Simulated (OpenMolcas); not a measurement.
# A workflow on [WSCl4]− (SMILES [S]=[W-]([Cl])([Cl])([Cl])[Cl]), part 2 of 2

OpenMolcas 26.06. The steps go on from the part before.

## Step 4: The quartet: the energy at SC-NEVPT2(7,8)/ANO-R1 (sfX2C, RICD fitting, pt2 variant SC-NEVPT2) (run 8)

The input, step8.inp:

```
&GATEWAY
  XBAS
  W.ANO-R1
  S.ANO-R1
  Cl.ANO-R1
  End of Basis
  ZMAT
  W1
  S2 1 2.184835
  Cl3 1 2.337994 2 108.06622
  Cl4 1 2.336701 2 108.04401 3 -90.03792
  Cl5 1 2.33804 2 108.07211 4 -89.94754
  Cl6 1 2.337774 2 108.0409 4 179.99102
  End of ZMAT
  RICD
  Finite
  RX2C

&SEWARD

&RASSCF
  FileOrb
  $CurrDir/step2.RasOrb
  Spin
  4
  Nactel
  7 0 0
  Inactive
  76
  Ras2
  8
  OrbListing
  Nothing

&CASPT2
  SC-NEVPT2
```

Started as:

```console
$ export MOLCAS_MEM=1860
$ pymolcas step8.inp > step8.log
```

What it wrote, cut to the lines that bear on the results:

```text
--- Start Module: gateway ---
[...]
--- Stop Module: gateway /rc=_RC_ALL_IS_WELL_ ---
[...]
      Basis functions          146
[...]
--- Start Module: rasscf ---
[...]
      Number of active orbitals                  8
[...]
      Spin quantum number                      1.5
[...]
      Active orbitals                            8
[...]
      Number of CSFs                          1344
[...]
      Number of root(s) required                 1
[...]
      Convergence after143 iterations
[...]
      printout of CI-coefficients larger than  0.05 for root  1
      energy=  -18381.121171
      conf/sym  11111111     Coeff  Weight
             1  22uuu000  -0.98269 0.96567
           410  20uuu200  -0.07008 0.00491
           458  02uuu200  -0.05769 0.00333
           464  02uuu020  -0.06993 0.00489
          1014  uuuuudd0  -0.06330 0.00401
      Natural orbitals and occupation numbers for root  1
      sym 1:   1.963271   1.975061   1.000706   1.000015   0.995479   0.030031   0.024633   0.010804
      ************************************************************************************************************************
      *                                                    Final results                                                     *
[...]
::    RASSCF root number  1 Total energy: -18381.12117069
[...]
      Total electronic charge=  159.000000
      Total            charge=   -1.000000
[...]
      Dipole Moment (debye):
      Origin of the operator (angstrom)=    0.0000   -0.0000   -0.0885
                   X= -2.3824E-04               Y=  5.9943E-03               Z=  3.0733E+00           Total=  3.0733E+00
      Center of Charge (angstrom)
[...]
--- Stop Module: rasscf /rc=_RC_ALL_IS_WELL_ ---
[...]
--- Start Module: caspt2 ---
[...]
      E2 (Variational):          -0.8189251782
[...]
      E2 (Variational):          -0.8169736717
      Total energy:          -18381.9381443615
[...]
      Reference weight:           0.74492
[...]
::    SC-NEVPT2 Root  1     Total energy: -18381.93814436
[...]
--- Stop Module: caspt2 /rc=_RC_ALL_IS_WELL_ ---
[...]
```

It took 5.3 min on 1 thread of Arm Neoverse V1, shared host; peak memory 0.53 GiB.

Run 9 isn't shown in full; the table further down has it.

## Step 5: The energy at SC-NEVPT2(7,8)/ANO-R1 (sfX2C, RICD fitting, pt2 variant SC-NEVPT2) (run 10)

The input, step10.input:

```
* Cl4SW NEVPT2

&gateway
 xbas
 W.ANO-R1
 S.ANO-R1
 Cl.ANO-R1
 End of Basis
 zmat
 W1
 S2 1 2.184835
 Cl3 1 2.337994 2 108.06622
 Cl4 1 2.336701 2 108.04401 3 -90.03792
 Cl5 1 2.33804 2 108.07211 4 -89.94754
 Cl6 1 2.337774 2 108.0409 4 179.99102
 End of ZMAT
 ricd
 finite
 rx2c

&seward

&rasscf
 fileorb=$CurrDir/step2.RasOrb
 spin=2
 nactel=7 0 0
 inactive=76
 ras2=8
 orblisting=Nothing

&caspt2
 sc-nevpt2
```

Started as:

```console
$ export MOLCAS_MEM=1860
$ pymolcas step10.input > step10.log
```

What it wrote, cut to the lines that bear on the results:

```text
--- Start Module: gateway ---
[...]
--- Stop Module: gateway /rc=_RC_ALL_IS_WELL_ ---
[...]
      Basis functions          146
[...]
--- Start Module: rasscf ---
[...]
      Number of active orbitals                  8
[...]
      Spin quantum number                      0.5
[...]
      Active orbitals                            8
[...]
      Number of CSFs                          2352
[...]
      Number of root(s) required                 1
[...]
      Convergence after 17 iterations
[...]
      printout of CI-coefficients larger than  0.05 for root  1
      energy=  -18381.232982
      conf/sym  11111111     Coeff  Weight
             1  222u0000   0.95034 0.90314
             9  22udu000  -0.06279 0.00394
            14  2u2d0u00   0.06276 0.00394
           117  220u2000   0.11278 0.01272
           135  2uduud00  -0.08622 0.00743
           155  u2duu0d0   0.06493 0.00422
[...]
      Natural orbitals and occupation numbers for root  1
      sym 1:   1.948688   1.928202   1.928177   0.999666   0.071579   0.071548   0.046561   0.005578
      ************************************************************************************************************************
      *                                                    Final results                                                     *
[...]
::    RASSCF root number  1 Total energy: -18381.23298246
[...]
      Total electronic charge=  159.000000
      Total            charge=   -1.000000
[...]
      Dipole Moment (debye):
      Origin of the operator (angstrom)=    0.0000   -0.0000   -0.0885
                   X= -1.5859E-04               Y=  5.9551E-03               Z=  2.4716E+00           Total=  2.4716E+00
      Center of Charge (angstrom)
[...]
--- Stop Module: rasscf /rc=_RC_ALL_IS_WELL_ ---
[...]
--- Start Module: caspt2 ---
[...]
      E2 (Variational):          -0.8327631408
[...]
      E2 (Variational):          -0.8311287148
      Total energy:          -18382.0641111711
[...]
      Reference weight:           0.73982
[...]
::    SC-NEVPT2 Root  1     Total energy: -18382.06411117
[...]
--- Stop Module: caspt2 /rc=_RC_ALL_IS_WELL_ ---
[...]
```

Wall time 85 s (1 thread of Arm Neoverse V1, shared host); peak memory 0.53 GiB.

## Step 6: The series

```tsv
run	level	integral approximation	task	partner	energy (Eh)	wall time
1	ROHF/ANO-R0 (sfX2C)	none	energy	base	-18380.696715	39 s
2	CASSCF(7,8)/ANO-R1 (sfX2C, RICD fitting, 10 states averaged)	RICD	excited	base	-18381.219653	2.3 min
3	CASSCF(7,8)/ANO-R1 (sfX2C, RICD fitting, multiplet size 2, 10 states averaged)	RICD	magnetism	base	-18381.219654	71 s
4	CASPT2[IPEA 0](7,8)/ANO-R1 (sfX2C, RICD fitting, ipea shift 0 Eh, multiplet size 2, pt2 variant SS, 10 states averaged)	RICD	magnetism	base	-18382.086159	3.1 min
5	SC-NEVPT2(7,8)/ANO-R1 (sfX2C, RICD fitting, pt2 variant QD-SC-NEVPT2, 10 states averaged)	RICD	excited	base	-18382.060984	3.2 min
6	MC-PDFT[tOreLYP](7,8)/ANO-R1 (sfX2C, RICD fitting, 10 states averaged)	RICD	excited	base	-18395.371078	1.7 min
7	CASPT2[IPEA 0](7,8)/ANO-R1 (sfX2C, RICD fitting, ipea shift 0 Eh, pt2 variant SS)	RICD	energy	other spin	-18381.967422	5.4 min
8	SC-NEVPT2(7,8)/ANO-R1 (sfX2C, RICD fitting, pt2 variant SC-NEVPT2)	RICD	energy	other spin	-18381.938144	5.3 min
9	CASPT2[IPEA 0](7,8)/ANO-R1 (sfX2C, RICD fitting, ipea shift 0 Eh, pt2 variant SS)	RICD	energy	base	-18382.084071	87 s
10	SC-NEVPT2(7,8)/ANO-R1 (sfX2C, RICD fitting, pt2 variant SC-NEVPT2)	RICD	energy	base	-18382.064111	85 s
```

## Step 7: What came out

This closing draws on all 2 parts.

```
                                   quantity            value
run 10, SC-NEVPT2(7,8)/ANO-R1: total energy  -18382.06411 Eh
```

In words: In run 1 the basis is minimal, so the values are rough. All runs together took 26 min, the longest 5.4 min.
